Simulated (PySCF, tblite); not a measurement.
# C3H12AsNSi: geometry, infrared bands and NMR shifts

Wanted: the infrared bands and NMR shifts of C3H12AsNSi (`CN(C)C[SiH2][AsH2]`), by calculation.

Programs: tblite 0.8.0 and PySCF 2.14.0, with density-fitted response routines of our own. Each step states its level of theory. These are calculated values for one molecule in the gas phase, unless marked as measured. Atoms count from 0, in the outputs and in this text.

**1. The starting structure**

18 atoms, charge 0, multiplicity 1; geometry from: force field or distance geometry start.

Bonds of the start (Å): C0–N1 1.47, N1–C2 1.46, N1–C3 1.48, C3–Si4 1.88, Si4–As5 2.33, C0–H6 1.12, C0–H7 1.11, C0–H8 1.11, C2–H9 1.11, C2–H10 1.12, C2–H11 1.12, C3–H12 1.13, C3–H13 1.12, Si4–H14 1.46, Si4–H15 1.47, As5–H16 1.56, As5–H17 1.57.

**2. Relaxing the molecule with GFN2-xTB**

What the job is given:

```
{"job": {"kind": "relax", "xc": "GFN2-xTB", "basis": "xTB"}, "charge": 0, "multiplicity": 1}
C     -0.754500     1.583300     0.067200
N     -0.703200     0.206700    -0.443700
C     -2.015000    -0.204200    -0.925900
C     -0.248400    -0.715900     0.616800
Si     1.623600    -0.737600     0.747600
As     2.515600    -1.173000    -1.357800
H     -1.496300     1.685700     0.895600
H     -1.049700     2.280800    -0.748200
H      0.238400     1.914100     0.427900
H     -1.971200    -1.208900    -1.390900
H     -2.374800     0.499500    -1.719600
H     -2.776300    -0.225600    -0.103600
H     -0.690500    -0.464100     1.625400
H     -0.533300    -1.771500     0.384800
H      2.043500    -1.775100     1.683100
H      2.114700     0.563900     1.233700
H      2.128800     0.252600    -1.871600
H      3.940000    -0.704400    -0.905600
```

Launch:

```bash
> OMP_NUM_THREADS=1 python probes_run.py task.json out
```

The driver reads the jobs from task.json and runs them one after another.

Log:

```text
step      E/eV     max force
  0    -531.73854    1.054
  1    -531.83196    0.619
  2    -531.89317    0.520
  3    -531.90906    0.342
  4    -531.92766    0.363
  5    -531.93623    0.288
  6    -531.94420    0.211
  7    -531.94690    0.128
  8    -531.94911    0.153
  9    -531.95102    0.151
 10    -531.95295    0.107
 11    -531.95472    0.119
 12    -531.95669    0.127
 13    -531.95895    0.136
 14    -531.96152    0.133
 15    -531.96416    0.114
 16    -531.96664    0.134
 17    -531.96861    0.097
 18    -531.96993    0.097
 19    -531.97090    0.090
 20    -531.97199    0.103
 21    -531.97364    0.126
 22    -531.97631    0.188
 23    -531.98003    0.209
 24    -531.98346    0.146
 25    -531.98572    0.156
 26    -531.98761    0.154
 27    -531.98979    0.164
 28    -531.99292    0.244
 29    -531.99731    0.280
 30    -532.00231    0.236
 31    -532.00657    0.133
 32    -532.00953    0.164
 33    -532.01239    0.198
 34    -532.01525    0.181
 35    -532.01859    0.298
 36    -532.02269    0.172
 37    -532.02771    0.129
 38    -532.02968    0.138
 39    -532.03247    0.120
 40    -532.03427    0.104
 41    -532.03613    0.109
 42    -532.03829    0.112
 43    -532.04117    0.122
 44    -532.04412    0.128
 45    -532.04667    0.127
 46    -532.04882    0.129
 47    -532.05056    0.090
 48    -532.05238    0.079
 49    -532.05351    0.068
 50    -532.05437    0.065
 51    -532.05496    0.062
 52    -532.05570    0.055
 53    -532.05675    0.076
 54    -532.05802    0.084
 55    -532.05923    0.080
 56    -532.06036    0.109
 57    -532.06175    0.125
 58    -532.06367    0.117
 59    -532.06565    0.101
 60    -532.06678    0.061
 61    -532.06719    0.050
 62    -532.06747    0.042
 63    -532.06786    0.058
 64    -532.06835    0.066
 65    -532.06880    0.047
 66    -532.06908    0.034
 67    -532.06929    0.037
 68    -532.06951    0.039
 69    -532.06976    0.042
 70    -532.07000    0.040
 71    -532.07016    0.028
 72    -532.07027    0.021
 73    -532.07037    0.020
 74    -532.07045    0.022
 75    -532.07052    0.019
 76    -532.07061    0.021
 77    -532.07071    0.022
 78    -532.07080    0.026
 79    -532.07088    0.020
 80    -532.07094    0.016
 81    -532.07099    0.016
 82    -532.07103    0.015
 83    -532.07105    0.011
 84    -532.07107    0.011
 85    -532.07109    0.015
 86    -532.07113    0.025
 87    -532.07119    0.032
 88    -532.07126    0.028
 89    -532.07131    0.014
 90    -532.07135    0.012
 91    -532.07137    0.012
 92    -532.07140    0.014
 93    -532.07144    0.020
 94    -532.07150    0.027
 95    -532.07156    0.022
 96    -532.07161    0.014
 97    -532.07164    0.017
 98    -532.07166    0.018
 99    -532.07169    0.016
100    -532.07172    0.013
101    -532.07173    0.007
```

Relaxation path: (not every step is listed)

```csv
step,energy from step 0 (eV),largest force (eV/Å)
0,0.0000,1.0540
1,-0.0934,0.6193
2,-0.1546,0.5196
3,-0.1705,0.3423
4,-0.1891,0.3631
5,-0.1977,0.2885
6,-0.2057,0.2111
7,-0.2084,0.1282
8,-0.2106,0.1528
16,-0.2281,0.1340
24,-0.2449,0.1458
32,-0.2710,0.1636
40,-0.2957,0.1043
48,-0.3138,0.0794
56,-0.3218,0.1091
64,-0.3298,0.0658
72,-0.3317,0.0210
80,-0.3324,0.0161
88,-0.3327,0.0278
96,-0.3331,0.0136
97,-0.3331,0.0165
98,-0.3331,0.0179
99,-0.3332,0.0156
100,-0.3332,0.0130
101,-0.3332,0.0073
```

Close pairs (by a distance rule), those that changed most:

```csv
bond,before (Å),after (Å),change (Å)
As5–H16,1.564,1.497,-0.067
As5–H17,1.566,1.511,-0.056
C3–Si4,1.877,1.915,+0.038
C3–H12,1.130,1.098,-0.032
C2–H10,1.120,1.090,-0.031
C3–H13,1.118,1.091,-0.026
C0–H7,1.113,1.090,-0.023
C0–N1,1.469,1.449,-0.021
```

The next job starts from the end point, and lists it.

**3. Harmonic vibrations with GFN2-xTB**

What the job is given:

```
{"job": {"kind": "ir", "xc": "GFN2-xTB", "basis": "xTB"}, "charge": 0, "multiplicity": 1}
C     -0.612524     1.483544    -0.133088
N     -0.655471     0.061824    -0.407491
C     -1.964367    -0.313900    -0.909222
C     -0.281420    -0.699303     0.782234
Si     1.631955    -0.747523     0.831954
As     2.021783    -0.564124    -1.442142
H     -1.350411     1.782144     0.627730
H     -0.813298     2.035624    -1.051321
H      0.380189     1.754955     0.225946
H     -1.958648    -1.371132    -1.170402
H     -2.183368     0.261169    -1.808390
H     -2.762204    -0.134447    -0.172604
H     -0.757881    -0.299043     1.686579
H     -0.644660    -1.721095     0.658586
H      2.058054    -2.009194     1.461061
H      2.140915     0.305580     1.732437
H      2.225566     0.917324    -1.382481
H      3.517030    -0.736086    -1.314327
```

Log:

```text
mode    cm-1     km/mol
  1      70.1      1.26
  2      79.4      0.42
  3     123.9      0.73
  4     183.0      0.51
  5     212.2      2.39
  6     230.4      0.24
  7     259.4      3.06
  8     372.8     12.67
  9     385.4      9.05
 10     392.5     20.62
 11     408.1      3.21
 12     448.4     16.32
 13     539.9      9.19
 14     625.2    116.11
 15     646.3    130.93
 16     672.2     99.81
 17     754.1    114.32
 18     786.1     67.60
 19     831.2    260.32
 20     890.9     28.15
 21    1020.8    163.57
 22    1037.3     11.45
 23    1050.7      9.89
 24    1079.7      2.45
 25    1114.8      6.33
 26    1167.6      5.25
 27    1250.0     21.80
 28    1257.8      1.83
 29    1301.5      4.55
 30    1411.2      1.66
 31    1423.7      0.50
 32    1475.7      1.81
 33    1482.8      2.77
 34    1488.4      3.83
 35    1492.0      1.16
 36    1497.9      5.91
 37    1861.8    776.21
 38    1939.9    516.27
 39    2134.1    416.07
 40    2168.6    317.10
 41    2854.5     32.70
 42    2862.3     49.56
 43    2873.0    174.76
 44    2970.2     33.21
 45    2999.0     35.75
 46    3003.1     13.91
 47    3010.3     61.24
 48    3016.8     33.03
```

Which atoms move in the most intense modes:

```csv
cm⁻¹,km/mol,atoms
646,130.9,"H16 68 %, H15 20 %"
831,260.3,"H15 48 %, H14 46 %"
1021,163.6,"H17 49 %, H16 49 %"
1862,776.2,H17 98 %
1940,516.3,H16 98 %
2134,416.1,H15 91 %
2169,317.1,H14 91 %
2873,174.8,"H12 65 %, H11 21 %"
```

**4. Shielding tensors: PBE0/pcSseg-1**

Settings changed since step 3:

```diff
@@ -1,2 +1,2 @@
-{"job": {"kind": "ir", "xc": "GFN2-xTB", "basis": "xTB"}, "charge": 0, "multiplicity": 1}
+{"job": {"kind": "nmr", "xc": "PBE0", "basis": "pcSseg-1"}, "charge": 0, "multiplicity": 1}
 C     -0.612524     1.483544    -0.133088
```

With the program's defaults for keys left out, this is: GIAO PBE0/pcSseg-1 NMR shielding, non-relativistic, gas phase.

Log:

```text
coarse grid: 64072 points
cycle   1  E = -2700.7245869666  dE = -4.596e-01  |g| = 7.231e-01  |ddm| = 3.698e+00
cycle   2  E = -2700.7247563885  dE = -1.694e-04  |g| = 5.390e-01  |ddm| = 7.807e-01
cycle   3  E = -2700.7596974342  dE = -3.494e-02  |g| = 1.404e-01  |ddm| = 5.611e-01
cycle   4  E = -2700.7639791036  dE = -4.282e-03  |g| = 4.833e-02  |ddm| = 1.784e-01
cycle   5  E = -2700.7644080876  dE = -4.290e-04  |g| = 8.124e-03  |ddm| = 4.379e-02
cycle   6  E = -2700.7644218412  dE = -1.375e-05  |g| = 1.700e-03  |ddm| = 8.850e-03
cycle   7  E = -2700.7644225104  dE = -6.692e-07  |g| = 5.120e-04  |ddm| = 2.188e-03
final grid: 134080 points
cycle   8  E = -2700.7644266456  dE = -2.630e-08  |g| = 6.462e-04  |ddm| = 1.925e-03
cycle   9  E = -2700.7644265779  dE =  6.766e-08  |g| = 8.522e-04  |ddm| = 1.299e-03
cycle  10  E = -2700.7644267430  dE = -1.651e-07  |g| = 6.285e-05  |ddm| = 7.146e-04
cycle  11  E = -2700.7644267438  dE = -7.576e-10  |g| = 1.159e-05  |ddm| = 6.329e-05
converged SCF energy = -2700.7644267438

GIAO shielding tensors (ppm)
atom      isotropic    diamagn.    paramagn.     s11        s22        s33       span
  0 C      139.052     249.264    -110.211    108.981    125.961    182.216     73.236
  1 N      220.316     322.822    -102.506    196.050    217.682    247.217     51.166
  2 C      134.575     246.246    -111.671    106.096    112.408    185.221     79.125
  3 C      142.300     251.853    -109.553    118.086    123.082    185.732     67.646
  4 Si     389.108     880.294    -491.185    329.924    378.687    458.715    128.791
  5 As    2031.987    2876.936    -844.949   1909.877   1992.389   2193.696    283.818
  6 H       30.090      31.151      -1.061     26.814     27.060     36.395      9.581
  7 H       29.486      31.499      -2.014     25.263     26.851     36.343     11.079
  8 H       29.463      32.519      -3.056     24.344     29.734     34.310      9.966
  9 H       29.226      30.521      -1.295     24.555     27.168     35.956     11.400
 10 H       29.295      30.115      -0.821     24.929     26.336     36.620     11.690
 11 H       29.673      29.816      -0.143     26.181     26.717     36.121      9.940
 12 H       30.139      32.187      -2.047     26.367     28.682     35.370      9.003
 13 H       29.872      32.743      -2.872     24.706     28.954     35.954     11.248
 14 H       27.251      29.060      -1.808     23.201     24.942     33.611     10.411
 15 H       26.992      29.424      -2.432     23.288     24.655     33.033      9.745
 16 H       30.087      30.173      -0.086     21.779     26.326     42.154     20.375
 17 H       30.315      28.551       1.764     22.798     23.646     44.502     21.703
```

Wall time 96 s (1 thread of Intel Xeon at 2.50GHz, shared host); peak memory 1 GiB.

The references, computed at this level on geometries of the same kind, shield at (ppm): ¹H TMS 31.72, ¹³C TMS 186.9, ²⁹Si TMS 349.2, ¹⁵N NH3 267.7, ⁷⁵As AsH3 1989. Their shielding less the atom's gives the shift. The references are single molecules in the gas phase, so shifts against H2O, NH3, PH3, H3PO4 or CFCl3 are not on the usual liquid scales and can be off by tens of ppm. Shifts against hydride references such as AlH4− lie on their own scale. Atoms listed in one row are averaged.

```csv
atoms,environment,σ (ppm),δ (ppm)
"C0, C2",methyl carbon bonded to N,136.8,50.1
C3,sp3 CH2 bonded to N and Si,142.3,44.6
"H14, H15","hydrogen on a silicon bonded to C, As",27.12,4.60
"H6, H7, H8, H9, H10, H11",hydrogen on a methyl carbon bonded to N,29.54,2.18
"H12, H13",hydrogen on an sp3 CH2 bonded to N and Si,30.01,1.71
"H16, H17",hydrogen on an arsenic bonded to Si,30.20,1.52
N1,amine nitrogen,220.3,47.4
Si4,"silicon bonded to C, As, 2 H",389.1,-40.0
As5,"arsenic bonded to Si, 2 H",2032,-43
```

The run also stored atomic charges by several schemes (e):

```csv
atoms,Mulliken,IAO,Hirshfeld,ESP fit
"C0, C2",-0.09,-0.30,-0.07,-0.46
N1,-0.61,-0.24,-0.08,0.02
C3,-0.31,-0.43,-0.12,-0.22
Si4,0.52,0.52,0.25,0.32
As5,-0.29,-0.01,0.03,-0.21
```

Mayer bond orders: C0–N1 0.97, N1–C2 0.98, N1–C3 0.94, C3–Si4 0.89, Si4–As5 0.96.

**5. Summary of results**

| quantity | value |
| --- | --- |
| strongest single infrared mode (GFN2-xTB) | 1862 cm⁻¹, 776 km/mol |
| zero-point energy (GFN2-xTB) | 87.4 kcal/mol |
| ¹³C shifts against TMS (PBE0/pcSseg-1, means over atoms taken as alike) | 50.1, 44.6 ppm |
| ¹H shifts against TMS (PBE0/pcSseg-1, means over atoms taken as alike) | 4.60, 2.18, 1.71, 1.52 ppm |
| ¹⁵N shifts against NH3 (PBE0/pcSseg-1) | 47.4 ppm |
| ²⁹Si shifts against TMS (PBE0/pcSseg-1) | -40.0 ppm |
| ⁷⁵As shifts against AsH3 (PBE0/pcSseg-1) | -43 ppm |

Over 101 steps the energy fell by 0.333 eV; of the close pairs, As5–H16 changed most, 1.564 to 1.497 Å. All 48 modes are real, so the xTB geometry is a minimum. The strongest single mode, at 1862 cm⁻¹, moves mainly H17. GFN2-xTB is a fitted tight-binding method: band positions and strengths are rough. Its intensities can rank the bands wrongly. The most deshielded carbon is C0, C2 (mean) (methyl carbon bonded to N), at 50.1 ppm: pulled downfield by the heteroatom. At PBE0/pcSseg-1: The largest span, 284 ppm, is at As5, where the paramagnetic term is -845 ppm. Spin-orbit coupling is left out, which matters for shieldings and couplings at and beside the heavy atoms.
